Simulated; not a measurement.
# InWS3: a trial structure relaxed, part 3 of 3

Aim: relax a trial structure of InWS3 and see where it ends.

DFT PBE, scalar-relativistic, plane waves, PAW. Earlier steps stand in the parts before.

### Step 4. Full relaxation

The end of the coarse run is made exact in the group found at a tolerance of 0.06 Å and reduced to its primitive cell.

input.yaml reads:

```yaml
crystal:
  lattice:
    - [4.766896596, 0.0, 0.0]
    - [0.0, 4.766896596, 0.0]
    - [0.0, 0.0, 4.766896596]
  atoms:
    - { symbol: In, position: [0.5, 0.5, 0.5] }
    - { symbol: W, position: [0.0, 0.0, 0.0], spin: 0.31 }
    - { symbol: S, position: [0.5, 0.0, 0.0] }
    - { symbol: S, position: [0.0, 0.5, 0.0] }
    - { symbol: S, position: [0.0, 0.0, 0.5] }
basis:
  ecutwfc: 420
kpoints:
  mp_grid: { grid: [8, 8, 8] }
hamiltonian:
  xc: pbe
scf:
  occupations: { method: gaussian, width: 0.1 }
output:
  forces: true
  stress: true
  eigenvalues: true
  populations: true
  write_density: true
  write_potential: true
  elf: true
  volumetric_format: npy
magnetization:
  spin_polarized: true
relax:
  adjacent_minimum: "off"
  f_tol: 0.01
  max_steps: 80
  cell: { stress_tol: 0.05 }
```

The run is started by

```console
$ dft run input.yaml --threads 1 --pin off --max-ram 2560MiB --backend cpu --events-out ev --progress --plain --runs-dir out
```

What it wrote:

```text
Warning: RAYON_NUM_THREADS=1 ignored (pool sized by the plan → 1); use --threads N
Engine: dft, x86_64-unknown-linux-gnu
Pseudopotentials: kind: paw
Pseudopotential: In, paw, valence charge 13, recommended cutoff 420 eV (normal), In.paw
Pseudopotential: W, paw, valence charge 14, recommended cutoff 420 eV (normal), W.paw
Pseudopotential: S, paw, valence charge 6, recommended cutoff 420 eV (normal), S.paw
Functional definition: PBE
  parameter kappa = 0.804
  parameter beta = 0.06672455060314922
  exchange = pbe_x(kappa = kappa, mu = beta*pi^2/3)
  correlation = pbe_c(beta = beta)
Crystal: 5 atoms, lattice volume = 108.320 Å³
Basis set: ecut = 420 eV, 2103 PW (Γ), exchange–correlation on 64×64×64 points (8 copies of the dense FFT grid, shifted against one another)
Bands: 28, of which v1, the nominal top of the filled ones, is band 23 counted from 1 (22 counted from 0)
Symmetry: 48 space group operations
Space group: Pm-3m (ITA 221), of the structure as read, at distance tolerance 4.8e-5 Å
Magnetic group: BNS 221.92 (UNI 1594), of the structure as read, at distance tolerance 4.8e-5 Å
k-points: 35 of 512
Non-local potential: In, projectors of the file, l = 0: 2, l = 1: 2, l = 2: 2, l = 3: 2
Non-local potential: W, projectors of the file, l = 0: 3, l = 1: 2, l = 2: 2, l = 3: 1
Non-local potential: S, projectors of the file, l = 0: 2, l = 1: 2, l = 2: 2
PAW form: soft (Blöchl's): semilocal exchange-correlation on the pseudo side does not see the compensation charge
PAW one-centre angular grid: In, 590 points (default); XC on 64 Gauss nodes
PAW one-centre angular grid: W, 590 points (default); XC on 64 Gauss nodes
PAW one-centre angular grid: S, 110 points (default); XC on 64 Gauss nodes
Initial density: superposition of atomic densities (chi_scale 0.1, normalization cell, long waves kept (reshape's long-wave potential 0.02 eV rms))
Starting moments: Σ|m| = 0.31 μB on 1 of 5 sites
Initial wavefunctions: pseudopotential atomic-orbital guess
Functional: x = pbe(κ = 0.804, μ = 0.2195149727645171), c = pbe(β = 0.06672455060314922)
SCF iter   1: F=—  HF=-18691.017654 eV  |F-HF|=—  |Δ(HF+E_count)|=         —  Δρ=2.85e-2 (↑2.85e-2 ↓2.58e-2)  dr2=5.98e0  dr2_m=4.10e-3  M=0.154 μB ∫|m|=0.184 μB  β_m=0.30  ethr=3.10e-3  ⟨swp⟩=6.1  Hψ=9002  notcnv=0
Mixer restart at iter 1: flushing history
preconditioner: auto → Kerker (q_TF=auto, 2.357 Å⁻¹)  [metal: Δε(μ)=0.017 eV  Ē_g=10.462 eV  σ=0.100 eV  W_gap=0.10  n_scr=26 (ndim 8)  ℏωp=21.7 eV  f_vac=0.000  D(μ)=2.25/eV (n_scr^D=18)]
spin=Collinear: Kerker preconditioning applied to the charge; magnetization (m = ρ↑ − ρ↓) channel mixes plain (no charge-response kernel on spin).
SCF iter   2: F=—  HF=-18690.393777 eV  |F-HF|=—  |Δ(HF+E_count)|=   6.24e-1  Δρ=1.86e-2 (↑1.86e-2 ↓1.67e-2)  dr2=2.48e0  dr2_m=2.18e-3  M=0.149 μB ∫|m|=0.170 μB  β_m=0.56  ethr=3.10e-3  ⟨swp⟩=2.9  Hψ=3720  notcnv=0  defer=49
SCF iter   3: F=—  HF=-18689.663297 eV  |F-HF|=—  |Δ(HF+E_count)|=   7.30e-1  Δρ=3.50e-3 (↑3.17e-3 ↓3.50e-3)  dr2=3.99e-2  dr2_m=3.36e-4  M=0.116 μB ∫|m|=0.127 μB  β_m=0.78  ethr=3.10e-3  ⟨swp⟩=3.2  Hψ=4204  notcnv=0  defer=61
SCF iter   4: F=—  HF=-18689.837196 eV  |F-HF|=—  |Δ(HF+E_count)|=         —  Δρ=2.14e-3 (↑9.37e-4 ↓2.14e-3)  dr2=1.53e-2  dr2_m=1.05e-3  M=0.049 μB ∫|m|=0.056 μB  β_m=0.78  ethr=8.87e-5  ⟨swp⟩=2.2  Hψ=4371  notcnv=0  defer=53
Mixer restart at iter 4: flushing history
SCF iter   5: F=—  HF=-18689.843131 eV  |F-HF|=—  |Δ(HF+E_count)|=   5.94e-3  Δρ=9.69e-4 (↑4.44e-4 ↓9.69e-4)  dr2=3.76e-3  dr2_m=2.86e-4  M=0.030 μB ∫|m|=0.034 μB  β_m=0.89  ethr=3.40e-5  ⟨swp⟩=2.1  Hψ=2656  notcnv=0  defer=61
SCF iter   6: F=—  HF=-18689.842301 eV  |F-HF|=—  |Δ(HF+E_count)|=   8.30e-4  Δρ=3.73e-4 (↑3.73e-4 ↓2.16e-4)  dr2=4.29e-4  dr2_m=2.79e-5  M=0.011 μB ∫|m|=0.013 μB  β_m=0.94  ethr=8.36e-6  ⟨swp⟩=2.2  Hψ=2859  notcnv=0  defer=62
SCF iter   7: F=—  HF=-18689.842632 eV  |F-HF|=—  |Δ(HF+E_count)|=   3.32e-4  Δρ=1.38e-4 (↑1.02e-4 ↓1.38e-4)  dr2=5.95e-5  dr2_m=8.50e-6  M=0.006 μB ∫|m|=0.007 μB  β_m=0.97  ethr=9.54e-7  ⟨swp⟩=2.0  Hψ=3361  notcnv=0  defer=62
SCF iter   8: F=—  HF=-18689.842559 eV  |F-HF|=—  |Δ(HF+E_count)|=   7.31e-5  Δρ=4.82e-5 (↑2.90e-5 ↓4.82e-5)  dr2=9.84e-6  dr2_m=4.33e-7  M=0.001 μB ∫|m|=0.002 μB  β_m=0.96  ethr=1.32e-7  ⟨swp⟩=2.0  Hψ=3237  notcnv=0  defer=62
SCF iter   9: F=—  HF=-18689.842563 eV  |F-HF|=—  |Δ(HF+E_count)|=   3.79e-6  Δρ=9.64e-6 (↑9.49e-6 ↓9.64e-6)  dr2=4.65e-7  dr2_m=1.53e-9  M=0.000 μB ∫|m|=0.000 μB  β_m=0.98  ethr=2.19e-8  ⟨swp⟩=2.0  Hψ=3202  notcnv=0  defer=62
SCF iter  10: F=—  HF=-18689.842564 eV  |F-HF|=—  |Δ(HF+E_count)|=   6.14e-7  Δρ=2.58e-6 (↑2.58e-6 ↓2.36e-6)  dr2=2.27e-8  dr2_m=2.12e-9  M=-0.000 μB ∫|m|=0.000 μB  β_m=0.99  ethr=1.03e-9  ⟨swp⟩=2.1  Hψ=3186  notcnv=0  defer=62
SCF iter  11: F=—  HF=-18689.842564 eV  |F-HF|=—  |Δ(HF+E_count)|=   2.93e-8  Δρ=7.47e-7 (↑6.68e-7 ↓7.47e-7)  dr2=5.93e-10  dr2_m=3.60e-10  M=-0.000 μB ∫|m|=0.000 μB  β_m=0.99  ethr=5.03e-11  ⟨swp⟩=2.1  Hψ=3194  notcnv=0  defer=62
SCF iter  12: F=-18689.842564 eV  HF=-18689.842564 eV  |F-HF|=3.64e-11  |Δ(HF+E_count)|=  7.42e-10  Δρ=1.31e-7 (↑1.31e-7 ↓8.03e-8)  dr2=6.06e-11  dr2_m=5.43e-12  M=-0.000 μB ∫|m|=0.000 μB  ethr=1.32e-12  ⟨swp⟩=9.2  Hψ=12151  notcnv=0
the search or the solves at the SCF's close seem to have found levels that the self-consistency loop had missed (the run counts 3). By its estimate they hold under 1e-12 electrons; where the run keeps them, the occupations were computed again with them
WARN: the starting moments were not kept: the SCF closed with an absolute magnetisation of 1.1e-5 μB, where they sum to 0.31 μB in size (1 site). That is at most 0.1 of that sum. Measured as dr2_m measures the in/out step, that magnetisation stands 2.3e-11 eV from none, at or under the dr2_threshold of 1.0e-7 eV: it is no larger than a step whose dr2_m would equal this threshold. The system may hold no moment; this SCF shows only that its start led to no more than that. To try another start: raise the starting moments (crystal.atoms[].spin, magnetization.per_species, magnetization.initial_magnetization, or on a non-collinear deck that types none of these the spinor_matrix: blocks that start its atoms; where the total moment is fixed, keep their sum and leave initial_magnetization as it is; typed ones take the place of any that the run laid by itself, positive ones on a crystal's lanthanoids without a Hubbard term where scf.initial_density.shell_occupations: [] is typed) or, if the notice of its spin-set hold's release reads "site moments contracting" or "site moments show no strong build", lengthen the hold (scf.mixing.spin_hold: { on: { confirm: 4 } }). Each may lead to a state that holds a moment. A second SCF, from the converged charge density, with the starting moments and any scf.initial_density.shell_occupations laid on it anew, would have followed, and was not run: the deck does not ask for one (magnetization.retry_lost_moments is false, the default). To let it run, set magnetization.retry_lost_moments: true and run the deck again, where that key's refused combinations let it; where memory then withholds it, that run's warning says so.
SCF 1 converged in 12 iterations: F = -18689.842564 eV  dr2 = 6.06e-11
relax step   1: F+E_penalty+E_count = -18689.84256370 eV  Δ(F+E_penalty+E_count) = +0.000e0 eV  max|allowed force component| = 3.886e-29 eV/Å  Δτ_max = 0.0000 Å  P = -0.475 GPa  Ω = 108.320 Å³  (12 SCF iters, dr2 threshold 1.00e-7 eV, accepted)
[... 15 lines left out ...]
relax step   2: F+E_penalty+E_count = -18689.84345214 eV  Δ(F+E_penalty+E_count) = -8.884e-4 eV  max|allowed force component| = 2.062e-29 eV/Å  Δτ_max = 0.0000 Å  P = +0.080 GPa  Ω = 107.684 Å³  energy of the carried Pulay correction = +9.670e-5 eV  (6 SCF iters, dr2 threshold 5.00e-7 eV, accepted)
[... 12 lines left out ...]
relax step   3: F+E_penalty+E_count = -18689.84346028 eV  Δ(F+E_penalty+E_count) = -8.143e-6 eV  max|allowed force component| = 3.024e-29 eV/Å  Δτ_max = 0.0000 Å  P = -0.002 GPa  Ω = 107.775 Å³  energy of the carried Pulay correction = +8.284e-5 eV  (6 SCF iters, dr2 threshold 1.59e-8 eV, accepted)
[... 11 lines left out ...]
relax step   4: F+E_penalty+E_count = -18689.84338341 eV  Δ(F+E_penalty+E_count) = +7.687e-5 eV  max|allowed force component| = 5.752e-30 eV/Å  Δτ_max = 0.0000 Å  P = -0.002 GPa  Ω = 107.775 Å³  stress off target by 1.58e-3 GPa  SCF on the basis re-selected at this cell (its energy is not comparable with the rows above)  (5 SCF iters)
basis re-selected at this cell: Δ(F+E_penalty+E_count) = +7.687e-5 eV, ΔP = +0.000 GPa vs the last step (what re-selecting the basis moved, of the pressure what is left beyond the Pulay correction that the steps carried, after the strain that the cell walked since its last selection, with what the two solves' SCF thresholds leave and, on support functions, any second-order correction that the steps lacked; it is no measure of the basis error at this ecutwfc). This SCF's stress stands 1.58e-3 GPa from its target on what of the cell is left free (relax.cell.stress_tol is 5.00e-2 GPa) and its largest allowed force component is 5.75e-30 eV/Å (relax.f_tol is 1.00e-2 eV/Å): within both
SCF converged after 5 iterations
Magnetization: -0.0000 μB (22.5000 up, 22.5000 down)
Absolute magnetization: 0.0000 μB (∫|ρ↑−ρ↓|, with the PAW one-centre terms)
Spin contamination: 0.0000 ħ² per cell (⟨S²⟩ above its minimum at these occupations)
Per-site moments (μB) at R_I (Å): [(3.941403034291296e-9, 1.388082703783151), (-2.9779131024393417e-7, 0.9815226926928238), (-4.497436871000603e-9, 0.9815226926928238), (-4.49743704452367e-9, 0.9815226926928238), (-4.497436832420824e-9, 0.9815226926928238)]
Free energy (F): -18689.843383 eV
Harris-Foulkes:  -18689.843383 eV  (|F-HF|=1.46e-11)
Internal energy: -18689.828800 eV  (E = F + TS)
E sigma→0 (E₀):  -18689.836092 eV
Entropy (-TS):   -0.014583 eV (-2.917 meV/atom)
Fermi energy:    9.022672 eV
--- Per-component energies (eV) ---
  E_band       = -275.289530
  E_kinetic    = 1008.253449
  E_local      = -2729.650154  (includes V_loc(G=0)·N_el)
  E_nonlocal   = 451.116387
  E_hartree    = 1014.005228
  E_xc         = -773.177225
  E_vxc        = -599.268753  (∫ρ·V_xc dr)
  E_paw        = -14512.385730  (= ΣΔE_a)
  E_vpaw       = -433.751022  (= ΣTr[D̂ρ^β])
  E_aug_tail   = -0.000034  (compensation charges beyond the density's cutoff)
  E_ewald      = -3147.990720
  E_smearing   = -0.014583  (= −TS)
  E_closure    = 0.000000  (closes the sum)
  Σ components = -18689.843383   (vs F -18689.843383, Δ=0.00e0)
--- Forces (eV/Å), atoms counted from 1 ---
  atom   1  In     0.00000000    -0.00000000     0.00000000
  atom   2  W      0.00000000    -0.00000000    -0.00000000
  atom   3  S      0.00000000     0.00000000     0.00000000
  atom   4  S      0.00000000     0.00000000     0.00000000
  atom   5  S      0.00000000    -0.00000000     0.00000000
  max |Σ_I F_I| component: 8.05e-30 eV/Å
--- Stress (GPa, compression-positive) ---
       -0.001577       0.000000       0.000000
        0.000000      -0.001577      -0.000000
        0.000000      -0.000000      -0.001577
  P = ⅓ Tr σ = -0.0016 GPa (-0.016 kbar)
--- Band table (eV; the first three rows and the last of 70) ---
  k-point 0 ↑: bands = ["-66.3834", "-30.5974", "-30.5974", "-30.5974", "-5.3807", "-5.0929", "-5.0929", "-5.0532", "-5.0532", "-5.0532", "-3.7048", "-3.7048", "4.2725", "4.2725", "4.2725", "5.5387", "7.1978", "7.1978", "7.1978", "7.2058", "7.2058", "7.2058", "7.6543", "7.6543", "7.6543", "9.5917", "9.5917", "12.7636"]
[... 3 lines left out ...]
--- Relaxed structure (3 steps of the walk, 3 accepted, 1 SCFs on fresh bases) ---
  F+E_penalty+E_count = -18689.84338341 eV   max|allowed force component| = 5.752e-30 eV/Å   (the final SCF, on the basis selected at the relaxed cell)
  cell:  # Å, volume = 107.7753 Å³
    - [4.758897903965206, 4.012354050806742e-34, -3.209883240645393e-35]
    - [4.012354050806742e-34, 4.758897903965206, 0.0]
    - [-3.209883240645393e-35, 0.0, 4.758897903965206]
  atoms:
    - { symbol: In, position: [0.5, 0.5, 0.5] }
    - { symbol: W, position: [4.040217582952443e-36, 1.481413113796383e-35, 9.427174360529218e-36] }
    - { symbol: S, position: [0.5, -3.232174066461756e-35, -4.04021758307378e-36] }
    - { symbol: S, position: [3.7708697442016583e-35, 0.5, -4.0402175830733964e-36] }
    - { symbol: S, position: [-9.427174360556392e-36, 2.1547827109752695e-35, 0.5] }
--- Löwdin populations: 5 sites ---
  site symbol       q [e]    m [muB]
     0     In     12.7880    -0.0000
     1      W     13.3391    -0.0000
     2      S      6.2220    -0.0000
     3      S      6.2220    -0.0000
     4      S      6.2220    -0.0000
  spilling = 0.004598 (of n_electrons = 45.000000)
```

It took 2 min on 1 thread of Intel Xeon at 2.50GHz (Skylake/Cascade Lake), shared host; peak memory 0.54 GiB.

The steps of the relaxation:

| step | energy from step 1 (eV/cell) | largest force component (eV/Å) | pressure (GPa) | volume (Å³) |
| --- | --- | --- | --- | --- |
| 1 | 0.0000 | 0.0000 | -0.48 | 108.32 |
| 2 | -0.0009 | 0.0000 | 0.08 | 107.68 |
| 3 | -0.0009 | 0.0000 | 0.00 | 107.78 |
| 4 | -0.0008 | 0.0000 | 0.00 | 107.78 |

Step 1 is the start. Step 4 repeats the geometry before it on a plane-wave basis chosen anew for that cell, so its energy need not be comparable with the rows above.

|  | before | after | change |
| --- | --- | --- | --- |
| a (Å) | 4.767 | 4.759 | -0.2 % |
| b (Å) | 4.767 | 4.759 | -0.2 % |
| c (Å) | 4.767 | 4.759 | -0.2 % |
| volume (Å³/atom) | 21.66 | 21.56 | -0.5 % |
| shortest distance (Å) | 2.383 | 2.379 | -0.2 % |
| space group (0.01 Å) | Pm-3m | Pm-3m | same |

The run keeps the 48 symmetry operations of the start, so it could not have lowered the symmetry.

By site:

```csv
atom,Löwdin electrons
In1,12.79
W2,13.34
S3,6.22
S4,6.22
S5,6.22
```

The Löwdin counts miss 0.21 of the 45 electrons, which the atomic orbitals do not span, so they are no charges.

Density in a lattice plane of the grid's cell (edges 4.76 and 4.76 Å, at 0.000 of the third edge), which holds W and S.

Values in e/Å³, 12 rows by 12 columns:
```
 5.29  4.21  1.11  0.47  0.82  1.15  0.93  1.15  0.82  0.47  1.11  4.21
 1.74  1.11  0.39  0.27  0.40  0.69  0.84  0.69  0.40  0.27  0.39  1.11
 0.60  0.47  0.27  0.15  0.15  0.22  0.26  0.22  0.15  0.15  0.27  0.47
 1.03  0.82  0.40  0.15  0.08  0.07  0.07  0.07  0.08  0.15  0.40  0.82
 0.95  1.15  0.69  0.22  0.07  0.03  0.03  0.03  0.07  0.22  0.69  1.15
-0.03  0.93  0.84  0.26  0.07  0.03  0.02  0.03  0.07  0.26  0.84  0.93
 0.95  1.15  0.69  0.22  0.07  0.03  0.03  0.03  0.07  0.22  0.69  1.15
 1.03  0.82  0.40  0.15  0.08  0.07  0.07  0.07  0.08  0.15  0.40  0.82
 0.60  0.47  0.27  0.15  0.15  0.22  0.26  0.22  0.15  0.15  0.27  0.47
 1.74  1.11  0.39  0.27  0.40  0.69  0.84  0.69  0.40  0.27  0.39  1.11
 5.29  4.21  1.11  0.47  0.82  1.15  0.93  1.15  0.82  0.47  1.11  4.21
 3.53  5.29  1.74  0.60  1.03  0.95 -0.03  0.95  1.03  0.60  1.74  5.29
```
Columns run along the first of these edges and rows up along the second, over one cell in 12 and 12 even steps from the bottom left corner. Atoms in the plane (fractional): W at (0.00, 0.00), S at (0.50, 1.00), S at (1.00, 0.50).

ELF in the same plane.

Ten even steps from ' ' (0.00) to '@' (0.85):
```
::==##%%++::==%%@@@@**::..::**@@@@%%==::++%%##==
####%%**--::==##@@@@%%##**##%%@@@@##==::--**%%##
****++--::::--**%%@@@@@@@@@@@@@@%%**--::::--++**
--::::::::::::==**%%@@@@@@@@@@%%**==::::::::::::
========--::::::--++##%%%%%%##++--::::::--======
%%%%%%##**==::....::--======--::....::==**##%%%%
@@@@@@@@%%##==..    ..........    ..==##%%@@@@@@
**##%%@@@@%%**--..              ..--**%%@@@@%%##
..::**@@@@@@##==..              ..==##@@@@@@**::
    ==@@@@@@%%++::              ::++%%@@@@@@==  
..::**@@@@@@##==..              ..==##@@@@@@**::
**##%%@@@@%%**--..              ..--**%%@@@@%%##
@@@@@@@@%%##==..    ..........    ..==##%%@@@@@@
%%%%%%##**==::....::--======--::....::==**##%%%%
========--::::::--++##%%%%%%##++--::::::--======
--::::::::::::==**%%@@@@@@@@@@%%**==::::::::::::
****++--::::--**%%@@@@@@@@@@@@@@%%**--::::--++**
####%%**--::==##@@@@%%##**##%%@@@@##==::--**%%##
::==##%%++::==%%@@@@**::..::**@@@@%%==::++%%##==
  ..**%%++::==%%@@%%==      ==%%@@%%==::++%%**..
```
Columns run along the first of these edges and rows up along the second, over one cell in 24 and 20 even steps from the bottom left corner. Atoms in the plane (fractional): W at (0.00, 0.00), S at (0.50, 1.00), S at (1.00, 0.50).

Both are smooth fields of the valence electrons: close to the nuclei they are not physical.

Outside the cores ELF peaks at 0.86 in the shell around S, 0.8 Å from S.

### Step 5. Outcome

What follows sums up all 3 parts. Changes of volume or cell count from the first structure of part 1.

| quantity | value |
| --- | --- |
| symmetry at the end (tolerance 0.05 Å) | space group Pm-3m (No. 221) |
| conventional cell | a = 4.759 Å, b = 4.759 Å, c = 4.759 Å, α = 90.00°, β = 90.00°, γ = 90.00° |
| volume | 21.56 Å³/atom |
| energy over the elements | -0.20 eV/atom |
| gap on the mesh | none (metal) |

**Reading.** The space group Pm-3m (No. 221) is kept, and the volume per atom shrinks by 13.0 % from the first guess. A negative formation energy is needed for stability but isn't enough; other structures and compounds were not set against it here. No finished test with a distortion of lower symmetry is shown, so the end may be a saddle point. The runs treat W without spin-orbit coupling. An odd count of electrons in a cell without spin polarisation forces a partly filled band, so those cells are metals by count; spin or a larger cell could change that. Other magnetic orders were not searched.
